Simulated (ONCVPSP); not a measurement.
# Pseudopotential generation for indium: ONCV, LDA (Perdew-Wang 92)

Do these settings give a usable potential? It is generated, then checked for transferability, scattering, ghosts and hardness.

The numbers are computed with ONCVPSP 4.0.1.1 (patched build) (LDA (Perdew-Wang 92), scalar-relativistic, spin-unpolarised reference atom).

**1. The atom and the settings**

The settings as typed:

```
element                 : indium (In, Z = 49)
type                    : optimised norm-conserving Vanderbilt (ONCV)
frozen core             : [Ar] 3d10
valence charge          : 21
reference configuration : 4s2 4p6 4d10 5s2 5p1
partial waves           : 4s+5s: rc 1.60 bohr, ncon 4, nbas 8, qcut 8.2 1/bohr, 2 projectors; 4p+5p: rc 1.85 bohr, ncon 3, nbas 7, qcut 7.6 1/bohr, 2 projectors; 4d: rc 1.10 bohr, ncon 4, nbas 7, qcut 9.4 1/bohr, 2 projectors, debl 1.8 Ha
local potential         : polynomial inside 1.05 bohr (lpopt 5, dvloc0 1 Ha)
core correction         : Teter function, fcfact 4.8, rcfact 1.6
```

The nodes and maxima of the atom's own shells, from an earlier all-electron run, set the scale for the radii.

All-electron outer shells of the reference configuration (LDA (PZ), scalar-relativistic, ld1.x):

```
shell  level (eV)  outermost node (bohr)  outermost maximum (bohr)
   3p     -648.74                   0.14                      0.31
   3d     -433.01                      –                      0.26
   4s     -119.46                   0.41                      0.77
   4p      -78.05                   0.42                      0.82
   4d      -18.71                   0.40                      0.94
   5s       -8.49                   1.02                      2.13
   5p       -2.70                   1.14                      2.85
```

**2. The generation run**

In.dat reads:

```
# ATOM AND REFERENCE CONFIGURATION
# atsym  z   nc   nv     iexc    psfile
  In 49.00    6    5  -001012      upf
#
#   n    l    f
    1    0    2.00
    2    0    2.00
    2    1    6.00
    3    0    2.00
    3    1    6.00
    3    2   10.00
    4    0    2.00
    4    1    6.00
    4    2   10.00
    5    0    2.00
    5    1    1.00
#
# PSEUDOPOTENTIAL AND OPTIMIZATION
# lmax
    2
#
#   l,   rc,      ep,       ncon, nbas, qcut
    0    1.60    0.00    4    8    8.20
    1    1.85    0.00    3    7    7.60
    2    1.10    0.00    4    7    9.40
#
# LOCAL POTENTIAL
# lloc, lpopt,  rc(5),   dvloc0
    4    5    1.05    1.00
#
# VANDERBILT-KLEINMAN-BYLANDER PROJECTORs
# l, nproj, debl
    0    2    1.40
    1    2    1.20
    2    2    1.80
#
# MODEL CORE CHARGE
# icmod, fcfact, rcfact
    3    4.80    1.60
#
# LOG DERIVATIVE ANALYSIS
# epsh1, epsh2, depsh
   -6.00    5.00    0.04
#
# OUTPUT GRID
# rlmax, drl
    6.00    0.01
#
# TEST CONFIGURATIONS
# ncnf
    4
# nvcnf
#   n    l    f
    5
    4    0    2.00
    4    1    6.00
    4    2   10.00
    5    0    2.00
    5    1    0.00
#
    5
    4    0    2.00
    4    1    6.00
    4    2   10.00
    5    0    1.00
    5    1    0.00
#
    5
    4    0    2.00
    4    1    6.00
    4    2   10.00
    5    0    0.00
    5    1    0.00
#
    5
    4    0    2.00
    4    1    6.00
    4    2    9.00
    5    0    0.00
    5    1    0.00
#
```

On the command line:

```bash
$ oncvpsp.x < In.dat > In.out
```

The output, In.out (without the consistency checks and plot data):

```text
ONCVPSP  (Optimized Norm-Conservinng Vanderbilt PSeudopotential)
scalar-relativistic version 4.0.1.1, modified

#   n    l    f        energy (Ha)
    1    0    2.00    -1.0187332E+03
    2    0    2.00    -1.5256709E+02
    2    1    6.00    -1.3702277E+02
    3    0    2.00    -2.8931181E+01
    3    1    6.00    -2.3840476E+01
    3    2   10.00    -1.5912643E+01
    4    0    2.00    -4.3903327E+00
    4    1    6.00    -2.8683547E+00
    4    2   10.00    -6.8785574E-01
    5    0    2.00    -3.1170944E-01
    5    1    1.00    -9.9150108E-02

Reference configufation results
  iterations    23
  all-electron total energy (Ha)   -5.87644709D+03

Begin loop to  construct optimized pseudo wave functions
and semi-local pseudopoentials for all angular momenta

Calculating optimized projector #   1

 for l=   0

    Fraction of norm inside rc  0.984337
    Optimizing pswf for qcut=   8.21 a_B^-1,  ecut=  33.69 Ha
    Residual kinetic energy error=  6.86D-07 Ha

    Energy error per electron        Cutoff
         Ha          eV             Ha
         0.01000     0.27211       10.06
         0.00100     0.02721       21.33
         0.00010     0.00272       26.13
         0.00001     0.00027       29.71

Calculating optimized projector #   2

 for l=   0

    Fraction of norm inside rc  0.117024
    Optimizing pswf for qcut=   8.21 a_B^-1,  ecut=  33.69 Ha
    Residual kinetic energy error=  3.18D-06 Ha

    Energy error per electron        Cutoff
         Ha          eV             Ha
         0.01000     0.27211        7.68
         0.00100     0.02721       21.39
         0.00010     0.00272       27.14
         0.00001     0.00027       31.43

Calculating optimized projector #   1

 for l=   1

    Fraction of norm inside rc  0.987683
    Optimizing pswf for qcut=   7.61 a_B^-1,  ecut=  28.95 Ha
    Residual kinetic energy error=  4.59D-07 Ha

    Energy error per electron        Cutoff
         Ha          eV             Ha
         0.01000     0.27211       16.44
         0.00100     0.02721       20.24
         0.00010     0.00272       23.32
         0.00001     0.00027       25.77

Calculating optimized projector #   2

 for l=   1

    Fraction of norm inside rc  0.070926
    Optimizing pswf for qcut=   7.61 a_B^-1,  ecut=  28.95 Ha
    Residual kinetic energy error=  1.23D-07 Ha

    Energy error per electron        Cutoff
         Ha          eV             Ha
         0.01000     0.27211       12.01
         0.00100     0.02721       16.96
         0.00010     0.00272       21.05
         0.00001     0.00027       24.30

   Wellstate for l =  2  n =  5
     eigenvalue =   1.1121
     asymptotic potential =   1.6121
     half-point radius =  2.7790

Calculating optimized projector #   1

 for l=   2

    Fraction of norm inside rc  0.505702
    Optimizing pswf for qcut=   9.39 a_B^-1,  ecut=  44.13 Ha
    Residual kinetic energy error=  3.95D-04 Ha

    Energy error per electron        Cutoff
         Ha          eV             Ha
         0.01000     0.27211       32.16
         0.00100     0.02721       40.67
         0.00010     0.00272       69.40
         0.00001     0.00027      134.18

Calculating optimized projector #   2

 for l=   2

    Fraction of norm inside rc  0.103952
    Optimizing pswf for qcut=   9.39 a_B^-1,  ecut=  44.13 Ha
    Residual kinetic energy error=  2.37D-04 Ha

    Energy error per electron        Cutoff
         Ha          eV             Ha
         0.01000     0.27211       29.14
         0.00100     0.02721       38.90
         0.00010     0.00272       47.22
         0.00001     0.00027       78.89

Construct Vanderbilt / Kleinmman-Bylander projectors

B matrix Hermiticity error, ll=   0
   1   2    6.5237E-04

  Orthonormal projector coefficients  1.2701E+01  2.2762E+00

B matrix Hermiticity error, ll=   1
   1   2    2.6466E-04

  Orthonormal projector coefficients  1.6464E+01  2.7477E+00

B matrix Hermiticity error, ll=   2
   1   2    2.9449E-04

  Orthonormal projector coefficients  1.7201E+00  1.0963E+00

Model core correction analysis
  based on d2Exc/dn_idn_j

d2excae - all-electron derivatives

   -3.202098D-02   -2.941288D-02   -2.138805D-02   -2.326859D-03
   -1.001743D-03
   -2.941296D-02   -2.791423D-02   -2.166078D-02   -2.888002D-03
   -1.153349D-03
   -2.138819D-02   -2.166086D-02   -2.028041D-02   -6.805777D-03
   -3.002192D-03
   -2.326864D-03   -2.887956D-03   -6.805229D-03   -2.381030D-02
   -1.938628D-02
   -1.001755D-03   -1.153349D-03   -3.001944D-03   -1.938194D-02
   -2.459310D-02

d2excps - pseudofunction derivatives with no core correction

   -4.683782D-02   -3.483212D-02   -2.327173D-02   -3.748860D-03
   -1.398390D-03
   -3.483295D-02   -3.218912D-02   -2.451463D-02   -3.361832D-03
   -1.376295D-03
   -2.327210D-02   -2.451475D-02   -2.228772D-02   -6.924870D-03
   -3.113044D-03
   -3.749221D-03   -3.361802D-03   -6.924323D-03   -2.393369D-02
   -1.941328D-02
   -1.398462D-03   -1.376303D-03   -3.112797D-03   -1.940894D-02
   -2.460401D-02

rms 2nd derivative error    3.627406E-03

rmatch, rhocmatch    0.5625   36.2147

Teter function model core charge with specified parameters

d2excps - pseudofunction derivatives with core correction

   -2.731824D-02   -2.443927D-02   -1.811629D-02   -2.211094D-03
   -9.108475D-04
   -2.443925D-02   -2.492081D-02   -2.038582D-02   -2.646205D-03
   -1.068894D-03
   -1.811629D-02   -2.038583D-02   -1.974750D-02   -6.610021D-03
   -2.953022D-03
   -2.211082D-03   -2.646149D-03   -6.609470D-03   -2.380351D-02
   -1.937623D-02
   -9.108506D-04   -1.068889D-03   -2.952772D-03   -1.937188D-02
   -2.458955D-02

rms 2nd derivative error    2.056719E-03

Pseudoatom total energy -191.713110

Diagnostic tests using Vanderbilt-Kleinman-Bylander pseudopotentials
  1 or more projectors used as specified by nproj input data

   l    rcore       rmatch      e in        delta e   norm test  slope test

   0   1.6022688   1.6509171  -4.3903327   0.0000052   1.0002699   1.0002390
   0   1.6022688   1.6509171  -0.3117094   0.0000032   1.0000365   1.0000269

   1   1.8607365   1.9172325  -2.8683547   0.0000193   1.0001031   1.0000897
   1   1.8607365   1.9172325  -0.0991501   0.0000034   1.0000409   1.0000191

   2   1.1057592   1.1393324  -0.6878557   0.0000207   1.0001627   1.0002175
   2   1.1057592   1.1393324   1.1121443   0.0000533   1.0003945   1.0003945

 Testing for bound ghosts
   n   l    E NL Schr. Eq   E Basis Diag.   E Cutoff

   1   0       -4.390328       -4.390327    103.44
   2   0       -0.311706       -0.280990    103.44

   2   1       -2.868335       -2.868331     65.18
   3   1       -0.099147       -0.051190     65.18

   3   2       -0.687835       -0.677700    210.65

 Testing for highly-localized positive-energy ghosts
       l    <radius>/rc     E Basis Diag.   E Cutoff

       0        0.940502        8.280508    103.44  WARNING - GHOST(+)

       1        0.515718       27.908825     65.18  WARNING - GHOST(+)

Test configuration 0

   n   l     f        eae           eps        diff
   1   0  2.0000-1018.73317002
   2   0  2.0000 -152.56709175
   2   1  6.0000 -137.02277039
   3   0  2.0000  -28.93118056
   3   1  6.0000  -23.84047632
   3   2 10.0000  -15.91264347
   4   0  2.0000   -4.39033271   -4.39032754    5.17D-06
   4   1  6.0000   -2.86835474   -2.86833539    1.93D-05
   4   2 10.0000   -0.68785574   -0.68783500    2.07D-05
   5   0  2.0000   -0.31170944   -0.31170622    3.22D-06
   5   1  1.0000   -0.09915011   -0.09914676    3.35D-06

    Total energies and differences
      AE_ref= -5.87644709D+03  AE_tst= -5.87644709D+03  dif=  0.00D+00
      PS_ref= -1.91713110D+02  PS_tst= -1.91713110D+02  dif= -8.16D-12
      PSP excitation error=  8.16D-12

Test configuration 1

   n   l     f        eae           eps        diff
   1   0  2.0000-1019.01264855
   2   0  2.0000 -152.84497095
   2   1  6.0000 -137.30084937
   3   0  2.0000  -29.20893365
   3   1  6.0000  -24.11824509
   3   2 10.0000  -16.19032424
   4   0  2.0000   -4.66820987   -4.66822134   -1.15D-05
   4   1  6.0000   -3.14633634   -3.14637124   -3.49D-05
   4   2 10.0000   -0.96492445   -0.96493537   -1.09D-05
   5   0  2.0000   -0.56235189   -0.56234415    7.75D-06

    Total energies and differences
      AE_ref= -5.87644709D+03  AE_tst= -5.87624171D+03  dif=  2.05D-01
      PS_ref= -1.91713110D+02  PS_tst= -1.91507687D+02  dif=  2.05D-01
      PSP excitation error= -4.45D-05

Test configuration 2

   n   l     f        eae           eps        diff
   1   0  2.0000-1019.40825158
   2   0  2.0000 -153.23585526
   2   1  6.0000 -137.69202763
   3   0  2.0000  -29.60032139
   3   1  6.0000  -24.50962038
   3   2 10.0000  -16.58139384
   4   0  2.0000   -5.05944798   -5.06100898   -1.56D-03
   4   1  6.0000   -3.53737936   -3.53784487   -4.66D-04
   4   2 10.0000   -1.35093552   -1.35089849    3.70D-05
   5   0  1.0000   -0.88648238   -0.88663270   -1.50D-04

    Total energies and differences
      AE_ref= -5.87644709D+03  AE_tst= -5.87551938D+03  dif=  9.28D-01
      PS_ref= -1.91713110D+02  PS_tst= -1.90785172D+02  dif=  9.28D-01
      PSP excitation error= -2.29D-04

Test configuration 3

psatom: WARNING lschvkbb convergence error n,l,iter=   3   1   5
ea(ii),et,emin,emax -1.175377E-01 -1.292914E-01 -1.292914E-01 -1.292914E-01
run_config: WARNING for fully non-local PS atom, stg. 1
 WARNING no output for configuration 4

Test configuration 4

psatom: WARNING lschvkbb convergence error n,l,iter=   3   1   3
ea(ii),et,emin,emax -9.914676E-02 -1.090614E-01 -1.090614E-01 -1.090614E-01
run_config: WARNING for fully non-local PS atom, stg. 1
 WARNING no output for configuration 5
```

Run time: 3.2 s. Hardware: 1 thread of Neoverse-V2, shared host.

Partial waves on a coarse radial grid (AE all-electron, PS pseudo):

```
r (bohr)    4s AE   4s PS
   0.093   0.4610  0.2136
   0.185  -0.3655  0.4187
   0.278  -0.7077  0.6127
   0.370  -0.2995  0.7839
   0.463   0.3312  0.9275
   0.555   0.8438  1.0327
   0.648   1.1523  1.0961
   0.740   1.2678  1.1137
   0.833   1.2491  1.0875
   0.925   1.1509  1.0239
   1.018   1.0129  0.9304
   1.110   0.8656  0.8199
   1.203   0.7220  0.7011
   1.295   0.5935  0.5860
   1.388   0.4807  0.4788
   1.480   0.3864  0.3861
   1.573   0.3075  0.3074
   1.665   0.2438  0.2437
   1.758   0.1918  0.1917
   1.850   0.1506  0.1506
   1.943   0.1176  0.1175
   2.035   0.0918  0.0917
   2.128   0.0713  0.0712
   2.220   0.0554  0.0553
   2.313   0.0428  0.0428
   2.405   0.0331  0.0331
```

Densities times 4π (e/bohr³); a dash where the program caps the true core:

```
r (bohr)  pseudo valence  true core  model core
   0.093           12.64          –       168.1
   0.278           20.61          –       128.2
   0.463           32.43      124.2       73.56
   0.648           36.29      11.95       30.66
   0.833           28.29      1.017       8.639
   1.018           17.15    0.08589       1.401
   1.203           9.095   0.007502     0.07767
   1.388           4.653  0.0006834   0.0009389
   1.573           2.475   6.44e-05    0.002709
   1.758           1.418  6.296e-06   6.074e-05
   1.943           0.875  6.769e-07   0.0001599
   2.128          0.5742      1e-07   4.637e-05
   2.313           0.395          0   5.977e-06
```

**3. Transferability, from the output's test configurations**

2 tests gave no usable energy difference (4s2 4p6 4d10 5s0 5p0; 4s2 4p6 4d9 5s0 5p0).

Energies count from the reference configuration 4s2 4p6 4d10 5s2 5p1; the error is all-electron less pseudo.

| valence configuration | charge | ΔE all-electron (eV) | error AE − PS (meV) |
| --- | --- | --- | --- |
| 4s2 4p6 4d10 5s2 5p0 | +1 | 5.589 | -1.2 |
| 4s2 4p6 4d10 5s1 5p0 | +2 | 25.244 | -6.2 |

**4. Does it scatter like the atom?**

Taken from the files of the generation run. The phase is arctan(r·R′/R) of the radial function R, unwrapped, with energies in Ha. A pole is an energy at which the radial function vanishes at the test radius. The pseudo phase is shifted by a multiple of π to meet the all-electron one at the reference energy. Levels narrower than the energy grid can be missing from the poles. The last column is the largest difference on the grid between −0.5 and +0.5 Ha.

| channel | radius (bohr) | reference (Ha) | poles AE | poles PS | window around the reference with phases within 0.05 rad (Ha) | largest difference near zero (rad) |
| --- | --- | --- | --- | --- | --- | --- |
| s | 1.62 | -0.31 | -4.20 | -4.20 | the whole range | 0.001 |
| p | 1.88 | -0.10 | -2.76, 3.88 | -2.76, 3.92 | the whole range | 0.000 |
| d | 1.12 | -0.69 | 3.21 | 3.21 | the whole range | 0.000 |

Phases (rad) along the scan:

```
E (Ha)    s AE    s PS    d AE    d PS
 -5.96   1.260   1.259   1.120   1.119
 -5.40   1.176   1.176   1.069   1.069
 -4.84   0.753   0.753   1.003   1.002
 -4.28  -1.508  -1.508   0.910   0.909
 -3.72  -1.732  -1.732   0.775   0.774
 -3.16  -1.817  -1.817   0.568   0.568
 -2.60  -1.887  -1.888   0.251   0.251
 -2.04  -1.970  -1.970  -0.179  -0.179
 -1.48  -2.087  -2.087  -0.605  -0.605
 -0.92  -2.283  -2.283  -0.916  -0.916
 -0.36  -2.661  -2.661  -1.120  -1.120
  0.20  -3.317  -3.317  -1.255  -1.255
  0.76  -3.912  -3.913  -1.349  -1.349
  1.32  -4.229  -4.231  -1.419  -1.419
  1.88  -4.396  -4.399  -1.474  -1.474
  2.44  -4.496  -4.499  -1.519  -1.519
  3.00  -4.563  -4.567  -1.558  -1.558
  3.56  -4.611  -4.617  -1.592  -1.592
  4.12  -4.649  -4.657  -1.625  -1.625
  4.68  -4.681  -4.692  -1.656  -1.656
```

**5. Plane-wave cutoff and ghosts**

Read off the output, the cutoffs (Ha) at which the residual kinetic energy of the hardest occupied pseudo-wave falls to 1 and 0.1 mHa per electron: 41 Ha and 69 Ha.

The program's own ghost test: no bound ghost flagged; GHOST(+) flagged for s at 225.3 eV, p at 759.4 eV.

Cutoff (Ha) at which the first wave of each channel reaches a given error (Ha per electron):

```
  error     s     p      d
1.0e-02  10.1  16.4   32.2
3.2e-03  18.0  18.4   36.8
1.0e-03  21.3  20.2   40.7
3.2e-04  24.0  21.9   45.1
1.0e-04  26.1  23.3   69.4
3.2e-05  28.2  24.7  118.3
1.0e-05  29.7  25.8  134.2
```

**6. Summary of results**

| quantity | value |
| --- | --- |
| cutoffs for 1 and 0.1 mHa per electron, occupied waves | 41 Ha and 69 Ha |
| bound ghosts | none found |
| GHOST(+) flags | s at 225 eV, p at 759 eV |
| largest test error (AE − PS) | -6.2 meV, for 4s2 4p6 4d10 5s1 5p0 (2 tests unsolved) |
| largest phase difference near zero energy, channels read | 0.001 rad |
| rms error of d²Exc/dn², without and with the model core | 3.63 and 2.06 mHa |

**Reading.** By total energies transferability is good where solved: the largest error is 6.2 meV on 25.2 eV, for 4s2 4p6 4d10 5s1 5p0. Of the tests 2 gave no usable energy difference, which is a warning in itself. It counts as hard, with 41 Ha needed at the looser tolerance. At the looser tolerance the 4d wave is the slowest; 5s needs 21 Ha. It is free of bound ghosts as far as tested. Near zero energy the phases of the channels with partial waves agree within 0.001 rad. The program also flags highly localised states, GHOST(+) (s, p). These are tests on the free atom; a crystal test is still owed.
